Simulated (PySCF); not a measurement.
# C2H7BO (SMILES BCCO) at NEVPT2(8,8)/6-31G(d) (spherical functions), part 2 of 2

PySCF 2.14.0. Earlier steps stand in the parts before.

## 4. What came out

This closing draws on all 2 parts.


| quantity | value |
| --- | --- |
| singlet C2H7BO: total energy | -179.81803 Eh |
| singlet C2H7BO: dipole moment (Hartree–Fock density) | 1.72 D |
| singlet C2H7BO: HOMO energy (Hartree–Fock orbitals) | -11.73 eV |
| singlet C2H7BO: LUMO energy (Hartree–Fock orbitals) | 2.83 eV |
| singlet C2H7BO: HOMO–LUMO gap (Hartree–Fock orbitals) | 14.57 eV |
| doublet cation: total energy | -179.44892 Eh |
| vertical ionisation energy (to the doublet cation) | 10.044 eV |

Removing an electron at fixed nuclei costs 10.04 eV (969 kJ/mol).

Time and hardware: of two timed runs behind this (inputs of 11 atoms), the shorter took 13 s of wall time and the longer 40 s, on one thread of Arm Neoverse V1. The hosts were shared with other jobs, which can slow a run.
